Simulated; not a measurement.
# Li2Ru: a trial structure relaxed, part 2 of 2

Where does Li2Ru go from the start given, random cell with space group I4mm (No. 107)?

DFT PBE, scalar-relativistic, plane waves, PAW. The steps go on from the part before.

## Step 3: Relaxing cell and atoms

input.yaml

```yaml
crystal:
  lattice:
    - [-4.6514911122, 4.6514911122, 2.2632949446]
    - [4.6514911122, -4.6514911122, 2.2632949446]
    - [4.6514911122, 4.6514911122, -2.2632949446]
  atoms:
    - { symbol: Li, position: [0.7523238763, 0.0, 0.7523238763] }
    - { symbol: Li, position: [0.0, 0.7523238763, 0.7523238763] }
    - { symbol: Li, position: [0.0, 0.2476761237, 0.2476761237] }
    - { symbol: Li, position: [0.2476761237, 0.0, 0.2476761237] }
    - { symbol: Ru, position: [0.25, 0.75, 0.5] }
    - { symbol: Ru, position: [0.75, 0.25, 0.5] }
basis:
  ecutwfc: 420
kpoints:
  mp_grid: { grid: [10, 10, 10] }
hamiltonian:
  xc: pbe
scf:
  occupations: { method: gaussian, width: 0.1 }
output:
  forces: true
  stress: true
  eigenvalues: true
  write_density: true
  write_potential: true
  elf: true
  volumetric_format: npy
relax:
  adjacent_minimum: "off"
  f_tol: 0.01
  max_steps: 80
  cell: { stress_tol: 0.05 }
```

Started as:

```bash
> dft run input.yaml --threads 1 --pin off --max-ram 2560MiB --backend cpu --events-out ev --progress --plain --runs-dir out
```

Output:

```text
Warning: RAYON_NUM_THREADS=1 ignored (pool sized by the plan → 1); use --threads N
Engine: dft, aarch64-unknown-linux-gnu
Pseudopotentials: kind: paw
Pseudopotential: Li, paw, valence charge 3, recommended cutoff 420 eV (normal), Li.paw
Pseudopotential: Ru, paw, valence charge 16, recommended cutoff 420 eV (normal), Ru.paw
Functional definition: PBE
  parameter kappa = 0.804
  parameter beta = 0.06672455060314922
  exchange = pbe_x(kappa = kappa, mu = beta*pi^2/3)
  correlation = pbe_c(beta = beta)
Crystal: 6 atoms, lattice volume = 195.878 Å³
Basis set: ecut = 420 eV, 3803 PW (Γ), exchange–correlation on 96×96×96 points (8 copies of the dense FFT grid, shifted against one another)
Bands: 28, of which v1, the nominal top of the filled ones, is band 22 counted from 1 (21 counted from 0)
Symmetry: 16 space group operations
Space group: I4/mmm (ITA 139), of the structure as read, at distance tolerance 5.8e-5 Å
k-points: 102 of 1000
Non-local potential: Li, projectors of the file, l = 0: 3, l = 1: 2, l = 2: 1
Non-local potential: Ru, projectors of the file, l = 0: 3, l = 1: 2, l = 2: 2, l = 3: 1
PAW form: soft (Blöchl's): semilocal exchange-correlation on the pseudo side does not see the compensation charge
PAW one-centre angular grid: Li, 110 points (default); XC on 64 Gauss nodes
PAW one-centre angular grid: Ru, 590 points (default); XC on 64 Gauss nodes
Initial density: superposition of atomic densities (neutral atoms: chi_scale 0, normalization atom), corrected by the library's trained network
Initial wavefunctions: pseudopotential atomic-orbital guess
Functional: x = pbe(κ = 0.804, μ = 0.2195149727645171), c = pbe(β = 0.06672455060314922)
SCF iter   1: F=—  HF=-12570.573088 eV  |F-HF|=—  |Δ(HF+E_count)|=         —  Δρ=1.26e-2  dr2=9.30e-2  ethr=1.77e-3  ⟨swp⟩=5.2  Hψ=11367  notcnv=0
preconditioner: auto → LDOS  [metal: Δε(μ)=0.008 eV  Ē_g=3.347 eV  σ=0.100 eV  W_gap=0.04  n_scr=36 (ndim 8)  ℏωp=11.9 eV  f_vac=0.199  D(μ)=6.90/eV (n_scr^D=52)  β→1.0]
SCF iter   2: F=—  HF=-12570.583440 eV  |F-HF|=—  |Δ(HF+E_count)|=   1.04e-2  Δρ=2.76e-3  dr2=2.11e-2  ethr=2.11e-4  ⟨swp⟩=2.2  Hψ=4979  notcnv=0  defer=38
SCF iter   3: F=—  HF=-12570.585313 eV  |F-HF|=—  |Δ(HF+E_count)|=   1.87e-3  Δρ=1.32e-3  dr2=7.03e-3  ethr=4.78e-5  ⟨swp⟩=2.1  Hψ=3544  notcnv=0  defer=39
SCF iter   4: F=—  HF=-12570.586400 eV  |F-HF|=—  |Δ(HF+E_count)|=   1.09e-3  Δρ=7.69e-4  dr2=2.06e-3  ethr=1.60e-5  ⟨swp⟩=1.5  Hψ=3484  notcnv=0  defer=39
SCF iter   5: F=—  HF=-12570.586815 eV  |F-HF|=—  |Δ(HF+E_count)|=   4.15e-4  Δρ=7.12e-4  dr2=1.40e-3  ethr=4.68e-6  ⟨swp⟩=2.6  Hψ=4596  notcnv=0  defer=39
SCF iter   6: F=—  HF=-12570.586763 eV  |F-HF|=—  |Δ(HF+E_count)|=   5.21e-5  Δρ=1.21e-4  dr2=1.76e-5  ethr=3.18e-6  ⟨swp⟩=2.2  Hψ=3766  notcnv=0  defer=39
SCF iter   7: F=—  HF=-12570.586733 eV  |F-HF|=—  |Δ(HF+E_count)|=   2.95e-5  Δρ=3.69e-5  dr2=2.76e-6  ethr=4.01e-8  ⟨swp⟩=2.3  Hψ=4817  notcnv=0  defer=42
SCF iter   8: F=—  HF=-12570.586739 eV  |F-HF|=—  |Δ(HF+E_count)|=   5.65e-6  Δρ=1.27e-5  dr2=7.08e-7  ethr=6.28e-9  ⟨swp⟩=2.0  Hψ=3664  notcnv=0  defer=42
SCF iter   9: F=-12570.586739 eV  HF=-12570.586739 eV  |F-HF|=1.15e-8  |Δ(HF+E_count)|=   1.93e-7  Δρ=2.94e-6  dr2=2.65e-8  ethr=2.27e-10  ⟨swp⟩=7.9  Hψ=17313  notcnv=0
SCF 1 converged in 9 iterations: F = -12570.586739 eV  dr2 = 2.65e-8
relax step   1: F+E_penalty+E_count = -12570.58673919 eV  Δ(F+E_penalty+E_count) = +0.000e0 eV  max|allowed force component| = 1.028e-2 eV/Å  Δτ_max = 0.0000 Å  P = -0.927 GPa  Ω = 195.878 Å³  (9 SCF iters, dr2 threshold 1.00e-7 eV, accepted)
Crystal: 6 atoms, lattice volume = 191.722 Å³
Basis set: ecut = 420 eV, 3787 PW (Γ), exchange–correlation on 96×96×96 points (8 copies of the dense FFT grid, shifted against one another)
Initial density: handed on by an earlier stage of this run
Initial wavefunctions: those handed on with the density
iter 1 solved again at ethr=6.44e-5 eV; its pass at ethr=3.10e-3 eV (dr2=2.84e-2 eV) is discarded
SCF iter   1: F=—  HF=-12570.615680 eV  |F-HF|=—  |Δ(HF+E_count)|=         —  Δρ=2.23e-3  dr2=2.84e-2  ethr=6.44e-5  ⟨swp⟩=1.0  Hψ=14580  notcnv=0
preconditioner: auto → LDOS  [metal: Δε(μ)=0.009 eV  Ē_g=3.451 eV  σ=0.100 eV  W_gap=0.05  n_scr=36 (ndim 8)  ℏωp=12.0 eV  f_vac=0.069  D(μ)=8.25/eV (n_scr^D=56)  β→1.0]
SCF iter   2: F=—  HF=-12570.614034 eV  |F-HF|=—  |Δ(HF+E_count)|=   1.65e-3  Δρ=4.65e-4  dr2=8.06e-4  ethr=6.44e-5  ⟨swp⟩=1.0  Hψ=2856  notcnv=0
SCF iter   3: F=—  HF=-12570.614087 eV  |F-HF|=—  |Δ(HF+E_count)|=   5.26e-5  Δρ=1.88e-4  dr2=7.81e-5  ethr=1.83e-6  ⟨swp⟩=2.3  Hψ=4402  notcnv=0
SCF iter   4: F=—  HF=-12570.614037 eV  |F-HF|=—  |Δ(HF+E_count)|=   4.97e-5  Δρ=9.43e-5  dr2=4.22e-5  ethr=1.77e-7  ⟨swp⟩=2.1  Hψ=4842  notcnv=0
SCF iter   5: F=—  HF=-12570.614036 eV  |F-HF|=—  |Δ(HF+E_count)|=   1.24e-6  Δρ=2.06e-5  dr2=1.52e-6  ethr=9.59e-8  ⟨swp⟩=1.5  Hψ=3102  notcnv=0
SCF iter   6: F=-12570.614036 eV  HF=-12570.614036 eV  |F-HF|=8.44e-8  |Δ(HF+E_count)|=   4.30e-7  Δρ=6.63e-6  dr2=1.72e-7  ethr=1.36e-9  ⟨swp⟩=9.3  Hψ=18979  notcnv=0
SCF 2 converged in 6 iterations: F = -12570.614036 eV  dr2 = 1.72e-7
relax step   2: F+E_penalty+E_count = -12570.61403646 eV  Δ(F+E_penalty+E_count) = -2.730e-2 eV  max|allowed force component| = 1.391e-2 eV/Å  Δτ_max = 0.0081 Å  P = +0.023 GPa  Ω = 191.722 Å³  energy of the carried Pulay correction = +3.457e-4 eV  (6 SCF iters, dr2 threshold 6.00e-7 eV, accepted)
Crystal: 6 atoms, lattice volume = 191.278 Å³
iter 1 solved again at ethr=5.11e-5 eV; its pass at ethr=3.10e-3 eV (dr2=2.25e-2 eV) is discarded
SCF iter   1: F=—  HF=-12570.615674 eV  |F-HF|=—  |Δ(HF+E_count)|=         —  Δρ=1.81e-3  dr2=2.28e-2  ethr=5.11e-5  ⟨swp⟩=1.0  Hψ=10604  notcnv=0
preconditioner: auto → LDOS  [metal: Δε(μ)=0.006 eV  Ē_g=3.454 eV  σ=0.100 eV  W_gap=0.03  n_scr=36 (ndim 8)  ℏωp=12.0 eV  f_vac=0.068  D(μ)=8.33/eV (n_scr^D=56)  β→1.0]
SCF iter   2: F=—  HF=-12570.614238 eV  |F-HF|=—  |Δ(HF+E_count)|=   1.44e-3  Δρ=4.66e-4  dr2=1.09e-3  ethr=5.11e-5  ⟨swp⟩=1.0  Hψ=2856  notcnv=0
SCF iter   3: F=—  HF=-12570.614295 eV  |F-HF|=—  |Δ(HF+E_count)|=   5.68e-5  Δρ=2.61e-4  dr2=1.41e-4  ethr=2.47e-6  ⟨swp⟩=2.1  Hψ=3707  notcnv=0
SCF iter   4: F=—  HF=-12570.614273 eV  |F-HF|=—  |Δ(HF+E_count)|=   2.26e-5  Δρ=9.10e-5  dr2=4.29e-5  ethr=3.21e-7  ⟨swp⟩=2.2  Hψ=4069  notcnv=0
SCF iter   5: F=—  HF=-12570.614287 eV  |F-HF|=—  |Δ(HF+E_count)|=   1.41e-5  Δρ=2.86e-5  dr2=4.76e-6  ethr=9.74e-8  ⟨swp⟩=1.0  Hψ=2856  notcnv=0
SCF iter   6: F=—  HF=-12570.614233 eV  |F-HF|=—  |Δ(HF+E_count)|=   5.36e-5  Δρ=8.81e-6  dr2=1.92e-7  ethr=1.08e-8  ⟨swp⟩=1.6  Hψ=2940  notcnv=0
SCF iter   7: F=—  HF=-12570.614233 eV  |F-HF|=—  |Δ(HF+E_count)|=   1.25e-7  Δρ=3.74e-6  dr2=2.09e-8  ethr=4.36e-10  ⟨swp⟩=2.2  Hψ=4844  notcnv=0
SCF iter   8: F=-12570.614233 eV  HF=-12570.614233 eV  |F-HF|=7.60e-10  |Δ(HF+E_count)|=   1.05e-8  Δρ=7.72e-7  dr2=1.62e-9  ethr=2.75e-11  ⟨swp⟩=7.0  Hψ=15264  notcnv=0
SCF 3 converged in 8 iterations: F = -12570.614233 eV  dr2 = 1.62e-9
relax step   3: F+E_penalty+E_count = -12570.61423311 eV  Δ(F+E_penalty+E_count) = -1.966e-4 eV  max|allowed force component| = 4.678e-3 eV/Å  Δτ_max = 0.0082 Å  P = -0.018 GPa  Ω = 191.278 Å³  energy of the carried Pulay correction = +3.831e-4 eV  (8 SCF iters, dr2 threshold 1.21e-8 eV, accepted)
Initial wavefunctions: pseudopotential atomic-orbital guess (no wavefunctions were taken with the density)
iter 1 solved again at ethr=6.05e-7 eV; its pass at ethr=3.10e-3 eV (dr2=2.66e-4 eV) is discarded
SCF iter   1: F=—  HF=-12570.613624 eV  |F-HF|=—  |Δ(HF+E_count)|=         —  Δρ=4.70e-5  dr2=6.74e-7  ethr=6.05e-7  ⟨swp⟩=3.0  Hψ=17787  notcnv=0
preconditioner: auto → LDOS  [metal: Δε(μ)=0.009 eV  Ē_g=3.466 eV  σ=0.100 eV  W_gap=0.05  n_scr=36 (ndim 8)  ℏωp=12.0 eV  f_vac=0.069  D(μ)=7.68/eV (n_scr^D=52)  β→1.0]
SCF iter   2: F=—  HF=-12570.613677 eV  |F-HF|=—  |Δ(HF+E_count)|=   5.28e-5  Δρ=1.21e-5  dr2=1.21e-7  ethr=1.53e-9  ⟨swp⟩=2.0  Hψ=5125  notcnv=0
SCF iter   3: F=—  HF=-12570.613677 eV  |F-HF|=—  |Δ(HF+E_count)|=   4.59e-8  Δρ=1.97e-6  dr2=1.08e-8  ethr=2.74e-10  ⟨swp⟩=2.2  Hψ=4822  notcnv=0
SCF iter   4: F=—  HF=-12570.613677 eV  |F-HF|=—  |Δ(HF+E_count)|=  7.75e-10  Δρ=3.88e-7  dr2=6.29e-10  ethr=2.46e-11  ⟨swp⟩=1.7  Hψ=3596  notcnv=0
SCF iter   5: F=—  HF=-12570.613677 eV  |F-HF|=—  |Δ(HF+E_count)|=  7.46e-11  Δρ=3.72e-7  dr2=5.51e-10  ethr=1.43e-12  ⟨swp⟩=2.4  Hψ=4748  notcnv=0
SCF iter   6: F=-12570.613677 eV  HF=-12570.613677 eV  |F-HF|=1.46e-11  |Δ(HF+E_count)|=  5.46e-12  Δρ=7.74e-8  dr2=1.16e-11  ethr=1.00e-12  ⟨swp⟩=4.4  Hψ=13090  notcnv=0
SCF 4 converged in 6 iterations: F = -12570.613677 eV  dr2 = 1.16e-11
relax step   4: F+E_penalty+E_count = -12570.61367686 eV  Δ(F+E_penalty+E_count) = +5.563e-4 eV  max|allowed force component| = 4.604e-3 eV/Å  Δτ_max = 0.0000 Å  P = -0.017 GPa  Ω = 191.278 Å³  stress off target by 3.15e-2 GPa  SCF on the basis re-selected at this cell (its energy is not comparable with the rows above)  (6 SCF iters)
basis re-selected at this cell: Δ(F+E_penalty+E_count) = +5.563e-4 eV, ΔP = +0.002 GPa vs the last step (what re-selecting the basis moved, of the pressure what is left beyond the Pulay correction that the steps carried, after the strain that the cell walked since its last selection, with what the two solves' SCF thresholds leave and, on support functions, any second-order correction that the steps lacked; it is no measure of the basis error at this ecutwfc). This SCF's stress stands 3.15e-2 GPa from its target on what of the cell is left free (relax.cell.stress_tol is 5.00e-2 GPa) and its largest allowed force component is 4.60e-3 eV/Å (relax.f_tol is 1.00e-2 eV/Å): within both
SCF converged after 6 iterations
Free energy (F): -12570.613677 eV
Harris-Foulkes:  -12570.613677 eV  (|F-HF|=1.46e-11)
Internal energy: -12570.575255 eV  (E = F + TS)
E sigma→0 (E₀):  -12570.594466 eV
Entropy (-TS):   -0.038422 eV (-6.404 meV/atom)
Fermi energy:    2.235702 eV
--- Per-component energies (eV) ---
  E_band       = -1109.662441
  E_kinetic    = 1118.149705
  E_local      = -8697.074617  (includes V_loc(G=0)·N_el)
  E_nonlocal   = 560.795495
  E_hartree    = 3466.492557
  E_xc         = -417.166845
  E_vxc        = -524.367437  (∫ρ·V_xc dr)
  E_paw        = -7009.267045  (= ΣΔE_a)
  E_vpaw       = -500.150519  (= ΣTr[D̂ρ^β])
  E_aug_tail   = -0.000248  (compensation charges beyond the density's cutoff)
  E_ewald      = -1592.504257
  E_smearing   = -0.038422  (= −TS)
  E_closure    = 0.000000  (closes the sum)
  Σ components = -12570.613677   (vs F -12570.613677, Δ=0.00e0)
--- Forces (eV/Å), atoms counted from 1 ---
  atom   1  Li     0.00000000    -0.00460422     0.00000000
  atom   2  Li    -0.00460422     0.00000000     0.00000000
  atom   3  Li     0.00460422     0.00000000     0.00000000
  atom   4  Li     0.00000000     0.00460422    -0.00000000
  atom   5  Ru    -0.00000000     0.00000000     0.00000000
  atom   6  Ru     0.00000000     0.00000000     0.00000000
  max |Σ_I F_I| component: 3.47e-18 eV/Å
--- Stress (GPa, compression-positive) ---
       -0.031538      -0.000000      -0.000000
       -0.000000      -0.031538      -0.000000
       -0.000000      -0.000000       0.013264
  P = ⅓ Tr σ = -0.0166 GPa (-0.166 kbar)
--- Band table (eV; the first three rows and the last of 102) ---
  k-point 0: bands = ["-70.0905", "-69.6017", "-44.6802", "-44.6793", "-44.6793", "-44.6775", "-41.9252", "-39.7703", "-39.7703", "-39.4046", "-39.4046", "-39.1195", "-3.3795", "-1.9771", "-1.9771", "-0.9110", "0.2673", "0.4148", "1.7829", "2.1963", "2.4367", "3.0380", "3.0380", "3.2355", "4.0812", "4.6564", "4.6564", "4.9899"]
  k-point 1: bands = ["-70.0905", "-69.6017", "-44.6803", "-44.6793", "-44.6792", "-44.6775", "-41.9252", "-39.7702", "-39.7702", "-39.4046", "-39.4046", "-39.1195", "-3.3794", "-1.9773", "-1.9768", "-0.8893", "0.2750", "0.4125", "1.6901", "2.1974", "2.4359", "2.9905", "3.0559", "3.2284", "4.2767", "4.6563", "4.6565", "4.8644"]
  k-point 2: bands = ["-70.0905", "-69.6017", "-44.6805", "-44.6792", "-44.6790", "-44.6776", "-41.9252", "-39.7702", "-39.7702", "-39.4046", "-39.4046", "-39.1195", "-3.3792", "-1.9776", "-1.9760", "-0.8285", "0.2977", "0.4064", "1.4533", "2.2005", "2.4337", "2.9549", "3.1053", "3.2103", "4.4393", "4.6561", "4.6567", "4.8451"]
  k-point 101: bands = ["-70.0905", "-69.6017", "-44.6806", "-44.6793", "-44.6793", "-44.6770", "-41.9252", "-39.7702", "-39.7702", "-39.4046", "-39.4046", "-39.1195", "-3.3779", "-1.9744", "-1.9744", "-0.3646", "0.3203", "0.5199", "1.5325", "1.5325", "1.6724", "2.2174", "2.4200", "3.0746", "4.6567", "4.6567", "6.0305", "6.0305"]
--- Relaxed structure (3 steps of the walk, 3 accepted, 1 SCFs on fresh bases) ---
  F+E_penalty+E_count = -12570.61367686 eV   max|allowed force component| = 4.604e-3 eV/Å   (the final SCF, on the basis selected at the relaxed cell)
  cell:  # Å, volume = 191.2776 Å³
    - [-4.635340549310036, 4.635340549310036, 2.2255675328710893]
    - [4.635340549310036, -4.635340549310036, 2.2255675328710893]
    - [4.635340549310036, 4.635340549310036, -2.2255675328710893]
  atoms:
    - { symbol: Li, position: [0.7540696118695969, 3.4054935671423253e-35, 0.7540696118695969] }
    - { symbol: Li, position: [2.3342587738056567e-35, 0.7540696118695969, 0.7540696118695969] }
    - { symbol: Li, position: [2.6966923990905475e-35, 0.24593038813040327, 0.24593038813040327] }
    - { symbol: Li, position: [0.24593038813040327, -4.5587579051566027e-35, 0.24593038813040327] }
    - { symbol: Ru, position: [0.25, 0.7500000000000001, 0.5000000000000001] }
    - { symbol: Ru, position: [0.7500000000000001, 0.25, 0.5000000000000001] }
```

Run time: 2 min. Hardware: 1 thread of Arm Neoverse V2, shared host; peak memory 0.72 GiB.

Step by step:

| step | E - E(step 1) (eV/cell) | largest force component (eV/Å) | pressure (GPa) | volume (Å³) |
| --- | --- | --- | --- | --- |
| 1 | 0.0000 | 0.0103 | -0.93 | 195.88 |
| 2 | -0.0273 | 0.0139 | 0.02 | 191.72 |
| 3 | -0.0275 | 0.0047 | -0.02 | 191.28 |
| 4 | -0.0269 | 0.0046 | -0.02 | 191.28 |

Step 1 is the start. Step 4 repeats the geometry before it on a plane-wave basis chosen anew for that cell, so its energy need not be comparable with the rows above.

Lengths and angles in the start's conventional setting:

|  | before | after | change |
| --- | --- | --- | --- |
| a (Å) | 9.303 | 9.271 | -0.3 % |
| b (Å) | 9.303 | 9.271 | -0.3 % |
| c (Å) | 4.527 | 4.451 | -1.7 % |
| volume (Å³/atom) | 32.65 | 31.88 | -2.3 % |
| shortest distance (Å) | 2.263 | 2.226 | -1.7 % |
| space group (0.01 Å) | I4/mmm | I4/mmm | same |

Forces and stress were held to the start's 16 operations: a distortion of lower symmetry was not tested.

The maps below are laid out on this run's own conventional cell (a, b, c = 9.271, 9.271, 4.451 Å).

Density in a lattice plane of the grid's cell (edges 9.27 and 4.45 Å, at 0.000 of the third edge), which holds Li and Ru.

Values in e/Å³, 6 rows by 12 columns:
```
0.02 0.02 0.02 0.13 0.14 1.56 7.98 1.55 0.14 0.13 0.02 0.02
0.01 0.01 0.02 0.03 0.11 1.52 7.98 1.52 0.11 0.03 0.02 0.01
0.01 0.01 0.01 0.02 0.08 0.34 0.88 0.34 0.08 0.02 0.01 0.01
0.01 0.01 0.02 0.03 0.11 1.52 7.98 1.52 0.11 0.03 0.02 0.01
0.02 0.02 0.02 0.13 0.14 1.55 7.98 1.56 0.14 0.13 0.02 0.02
0.03 0.03 0.11 8.62 0.15 0.39 0.88 0.39 0.15 8.62 0.11 0.03
```
Columns run along the first of these edges and rows up along the second, over one cell in 12 and 6 even steps from the bottom left corner. Atoms in the plane (fractional): Li at (0.75, 0.00), Li at (0.25, 0.00), Ru at (0.50, 0.25), Ru at (0.50, 0.75).

ELF in the same plane.

Ten even steps from '0' (0.01) to '9' (0.99):
```
998105711334643311750189
887300013356365331000378
655311233356365333211355
333211232224642223211233
222111222222222222211122
333211232224642223211233
655311233356365333211355
887300013356365331000378
998105711334643311750189
998119960432223406991189
```
Columns run along the first of these edges and rows up along the second, over one cell in 24 and 10 even steps from the bottom left corner. Atoms in the plane (fractional): Li at (0.75, 0.00), Li at (0.25, 0.00), Ru at (0.50, 0.25), Ru at (0.50, 0.75).

Both are smooth fields of the valence electrons: close to the nuclei they are not physical.

Outside the cores ELF peaks at 0.93 between the atoms, 2.3 Å from Li; 0.49 beside Li, off the lines to its neighbours, 1.4 Å from Li.

## Step 4: Results

What follows sums up all 2 parts. Changes of volume or cell count from the first structure of part 1.

Formation energies count from the elements, computed with the same settings in runs not shown here.

| quantity | value |
| --- | --- |
| cell (conventional) | a = 9.271 Å, b = 9.271 Å, c = 4.451 Å, α = 90.00°, β = 90.00°, γ = 90.00° |
| space group | I4/mmm (No. 139) |
| volume | 31.88 Å³/atom |
| gap on the mesh | none (metal) |
| formation energy from the elements | +0.922 eV/atom |

In words: The structure ended in another space group than at the start: I4mm to I4/mmm. The formation energy of +0.92 eV/atom is positive, so the elements lie lower than this structure; another structure of the compound can lie lower.
